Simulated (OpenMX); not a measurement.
# PtSe (F-43m) in OpenMX: atomic charges with LDA+U

Aim: the atomic charges of PtSe with LDA+U.

Program: OpenMX 3.8.5. These are calculated values, not measurements. Logs are shortened: lines on timing, memory, paths and dates and some standing lists are left out, and cuts for length are marked.

## Step 1: The crystal as given

The structure is cubic, space group F-43m (No. 216). Conventional cell: a = 6.075 Å, b = 6.075 Å, c = 6.075 Å, α = 90.00°, β = 90.00°, γ = 90.00°. Pt (site symmetry -43m) has 4 Se at 2.63 Å as nearest neighbours. Se (site symmetry -43m) has 4 Pt at 2.63 Å as nearest neighbours.

The cell comes from a database or a generator and needn't be the stable form of this composition.

## Step 2: Atomic charges, LDA+U, collinear spin, ferromagnetic start

PtSe.dat reads:

```
System.CurrrentDirectory             ./
System.Name                          PtSe
DATA.PATH                            ./DFT_DATA13
level.of.stdout                      1
level.of.fileout                     1
Species.Number                       2
<Definition.of.Atomic.Species
  Pt  Pt7.0-s3p2d2f1         Pt_CA13
  Se  Se7.0-s3p2d2           Se_CA13
Definition.of.Atomic.Species>

<Hubbard.U.values
  Pt  1s 0.0 2s 0.0 3s 0.0 1p 0.0 2p 0.0 1d 7.0 2d 0.0 1f 0.0
  Se  1s 0.0 2s 0.0 3s 0.0 1p 0.0 2p 0.0 1d 0.0 2d 0.0
Hubbard.U.values>

Atoms.Number                         2
Atoms.SpeciesAndCoordinates.Unit     FRAC
<Atoms.SpeciesAndCoordinates
    1  Pt    0.0000000000    0.0000000000    0.0000000000   8.250  7.750  on
    2  Se    0.2500000000    0.2500000000    0.2500000000   3.000  3.000  off
Atoms.SpeciesAndCoordinates>

Atoms.UnitVectors.Unit               Ang
<Atoms.UnitVectors
     0.0000000000    3.0374472300    3.0374472300
     3.0374472300    0.0000000000    3.0374472300
     3.0374472300    3.0374472300    0.0000000000
Atoms.UnitVectors>

scf.XcType                           LSDA-CA
scf.SpinPolarization                 on
scf.Hubbard.U                        on
scf.Hubbard.Occupation               full
scf.ElectronicTemperature            580.226
scf.energycutoff                     400.0
scf.maxIter                          120
scf.EigenvalueSolver                 band
scf.Kgrid                            7 7 7
scf.Mixing.Type                      rmm-diisk
scf.Init.Mixing.Weight               0.05
scf.Min.Mixing.Weight                0.001
scf.Max.Mixing.Weight                0.3
scf.Mixing.History                   25
scf.Mixing.StartPulay                8
scf.criterion                        1.0e-7
MD.Type                              nomd
Voronoi.charge                       on
Energy.Decomposition                 on
```

Potentials or basis: OpenMX 2013 LDA set, Pt7.0-s3p2d2f1, Se7.0-s3p2d2, grid cutoff 400 Ry.

On the command line:

```bash
openmx PtSe.dat -nt 1 > PtSe.std
```

PtSe.out:

```text
Required cutoff energy (Ryd) for 3D-grids = 400.0000
      Used cutoff energy (Ryd) for 3D-grids = 396.3186, 396.3186, 396.3186
  Num. of grids of a-, b-, and c-axes = 42, 42, 42

  Num.Grid1.    42
  Num.Grid2.    42
  Num.Grid3.    42

  Cell_Volume =    378.227173997091 (Bohr^3)
  GridVol     =      0.005105107089 (Bohr^3)
  Cell vectors (bohr) of the grid cell (gtv)
    gtv_a =  0.000000000000,  0.136665308797,  0.136665308797
    gtv_b =  0.136665308797,  0.000000000000,  0.136665308797
    gtv_c =  0.136665308797,  0.136665308797,  0.000000000000
    |gtv_a| =  0.193273933206
    |gtv_b| =  0.193273933206
    |gtv_c| =  0.193273933206

***********************************************************

***********************************************************
                  SCF history at MD= 1
***********************************************************

   SCF=   1  NormRD=  1.000000000000  Uele= -17.554711101330
   SCF=   2  NormRD=  3.688143280843  Uele= -18.530336573258
   SCF=   3  NormRD=  3.693192336897  Uele= -18.476965062996
   SCF=   4  NormRD=  3.689198435075  Uele= -18.476909005050
   SCF=   5  NormRD=  2.676821472364  Uele= -19.220219493828
   SCF=   6  NormRD=  1.706395350099  Uele= -19.489970037208
   SCF=   7  NormRD=  1.156887224109  Uele= -19.536119592570
   SCF=   8  NormRD=  0.760650625407  Uele= -19.456540747996
   SCF=   9  NormRD=  0.925611828891  Uele= -19.292891417603
   SCF=  10  NormRD=  1.082424418527  Uele= -19.281376480951
[... 695 lines left out ...]
  dxy         0    -3.18809    3.81222   -1.91654   -1.04171   -0.00069   -1.12465   -2.93338    0.00000    0.01667    0.00000    0.00000    0.00000    0.00000
  dxz         0    -3.18809    3.81222   -1.91654   -1.04172   -0.00069   -1.12465   -2.93338    0.00000    0.01667    0.00000    0.00000    0.00000    0.00000
  dyz         0    -3.18809    3.81222   -1.91654   -1.04172   -0.00069   -1.12465   -2.93338    0.00000    0.01667    0.00000    0.00000    0.00000    0.00000
  d3z^2-r^2   1    -3.06527    0.03372   -0.01325   -0.01265    0.00030   -0.14002   -2.93338    0.00000    0.00000    0.00000    0.00000    0.00000    0.00000
  dx^2-y^2    1    -3.06527    0.03372   -0.01325   -0.01265    0.00030   -0.14002   -2.93338    0.00000    0.00000    0.00000    0.00000    0.00000    0.00000
  dxy         1    -3.06347    0.05892   -0.02491   -0.01901    0.00024   -0.14533   -2.93338    0.00000    0.00000    0.00000    0.00000    0.00000    0.00000
  dxz         1    -3.06347    0.05892   -0.02491   -0.01901    0.00024   -0.14533   -2.93338    0.00000    0.00000    0.00000    0.00000    0.00000    0.00000
  dyz         1    -3.06347    0.05892   -0.02491   -0.01901    0.00024   -0.14533   -2.93338    0.00000    0.00000    0.00000    0.00000    0.00000    0.00000
  f5z^2-3r^2  0    -3.07111    0.00270   -0.00433    0.00195    0.00022   -0.13827   -2.93338    0.00000    0.00000    0.00000    0.00000    0.00000    0.00000
  f5xz^2-xr^2 0    -3.07104    0.00266   -0.00326    0.00114    0.00024   -0.13844   -2.93338    0.00000    0.00000    0.00000    0.00000    0.00000    0.00000
  f5yz^2-yr^2 0    -3.07104    0.00266   -0.00326    0.00114    0.00024   -0.13844   -2.93338    0.00000    0.00000    0.00000    0.00000    0.00000    0.00000
  fzx^2-zy^2  0    -3.07099    0.00263   -0.00262    0.00066    0.00024   -0.13854   -2.93338    0.00000    0.00000    0.00000    0.00000    0.00000    0.00000
  fxyz        0    -3.07470    0.00823   -0.01438    0.00678    0.00011   -0.14207   -2.93338    0.00000    0.00000    0.00000    0.00000    0.00000    0.00000
  fx^3-3*xy^2 0    -3.07107    0.00268   -0.00369    0.00147    0.00023   -0.13837   -2.93338    0.00000    0.00000    0.00000    0.00000    0.00000    0.00000
  f3yx^2-y^3  0    -3.07107    0.00268   -0.00369    0.00147    0.00023   -0.13837   -2.93338    0.00000    0.00000    0.00000    0.00000    0.00000    0.00000

    2   Se          Utot       Ukin       Una        Unl         UH1       Uxc        Ucore+UH0  Uef        Uhub       Ucs        Uzs        Uzo        Uvdw
            multiple
  s           0    -1.48587    0.79862   -2.13252    1.04094   -0.02368   -0.77325   -0.39598    0.00000    0.00000    0.00000    0.00000    0.00000    0.00000
  s           1    -0.42650    0.00354   -0.01226    0.00974    0.00320   -0.03474   -0.39598    0.00000    0.00000    0.00000    0.00000    0.00000    0.00000
  s           2    -0.42273    0.02000   -0.03030    0.01695    0.00305   -0.03645   -0.39598    0.00000    0.00000    0.00000    0.00000    0.00000    0.00000
  px          0    -0.71795    0.65908   -0.81304    0.30599   -0.00646   -0.46753   -0.39598    0.00000    0.00000    0.00000    0.00000    0.00000    0.00000
  py          0    -0.71795    0.65908   -0.81304    0.30599   -0.00646   -0.46753   -0.39598    0.00000    0.00000    0.00000    0.00000    0.00000    0.00000
  pz          0    -0.71795    0.65907   -0.81304    0.30599   -0.00646   -0.46753   -0.39598    0.00000    0.00000    0.00000    0.00000    0.00000    0.00000
  px          1    -0.42355    0.00905   -0.00662   -0.00081    0.00319   -0.03238   -0.39598    0.00000    0.00000    0.00000    0.00000    0.00000    0.00000
  py          1    -0.42355    0.00905   -0.00662   -0.00081    0.00319   -0.03238   -0.39598    0.00000    0.00000    0.00000    0.00000    0.00000    0.00000
  pz          1    -0.42355    0.00905   -0.00662   -0.00081    0.00319   -0.03238   -0.39598    0.00000    0.00000    0.00000    0.00000    0.00000    0.00000
  d3z^2-r^2   0    -0.43450    0.02726   -0.01860   -0.00076    0.00337   -0.04979   -0.39598    0.00000    0.00000    0.00000    0.00000    0.00000    0.00000
  dx^2-y^2    0    -0.43450    0.02726   -0.01860   -0.00076    0.00337   -0.04979   -0.39598    0.00000    0.00000    0.00000    0.00000    0.00000    0.00000
  dxy         0    -0.43485    0.02739   -0.02373    0.00427    0.00338   -0.05019   -0.39598    0.00000    0.00000    0.00000    0.00000    0.00000    0.00000
  dxz         0    -0.43485    0.02739   -0.02373    0.00427    0.00338   -0.05019   -0.39598    0.00000    0.00000    0.00000    0.00000    0.00000    0.00000
  dyz         0    -0.43485    0.02739   -0.02373    0.00427    0.00338   -0.05019   -0.39598    0.00000    0.00000    0.00000    0.00000    0.00000    0.00000
  d3z^2-r^2   1    -0.42446    0.00080   -0.00036   -0.00008    0.00335   -0.03220   -0.39598    0.00000    0.00000    0.00000    0.00000    0.00000    0.00000
  dx^2-y^2    1    -0.42446    0.00080   -0.00036   -0.00008    0.00335   -0.03220   -0.39598    0.00000    0.00000    0.00000    0.00000    0.00000    0.00000
  dxy         1    -0.42419    0.00198   -0.00125   -0.00035    0.00331   -0.03192   -0.39598    0.00000    0.00000    0.00000    0.00000    0.00000    0.00000
  dxz         1    -0.42419    0.00198   -0.00125   -0.00035    0.00331   -0.03192   -0.39598    0.00000    0.00000    0.00000    0.00000    0.00000    0.00000
  dyz         1    -0.42419    0.00198   -0.00125   -0.00035    0.00331   -0.03192   -0.39598    0.00000    0.00000    0.00000    0.00000    0.00000    0.00000

***********************************************************
       xyz-coordinates (Ang) and forces (Hartree/Bohr)
***********************************************************

<coordinates.forces
  2
    1    Pt     0.00000   0.00000   0.00000  -0.000000130614 -0.000000001274 -0.000000009318
    2    Se     1.51872   1.51872   1.51872   0.000000130703  0.000000001348  0.000000009257
coordinates.forces>

***********************************************************
       Fractional coordinates of the final structure
***********************************************************

     1     Pt     0.00000000000000   0.00000000000000   0.00000000000000
     2     Se     0.25000000000000   0.25000000000000   0.25000000000000
```

Run time: 7.9 min. Hardware: 1 thread of Arm Neoverse N1, shared host; peak memory 0.74 GiB.

What came out:

| Quantity | Value |
| --- | --- |
| Free energy | -2762.7675 eV |
| Band gap on the k mesh | none (metal or under the smearing width) |
| Net moment | 0.00 μB per cell |
| Mulliken charges | Pt +0.12; Se -0.12 e |
| Voronoi charges | Pt -0.03; Se +0.03 e |

Caveat: Mulliken charges move with the basis; U acts on the first radial function of the shell alone, so its value doesn't carry over to other programs; Voronoi charges part space midway between atoms, whatever their sizes; the basis of atomic orbitals isn't converged, which shifts pressures, moduli and gaps.
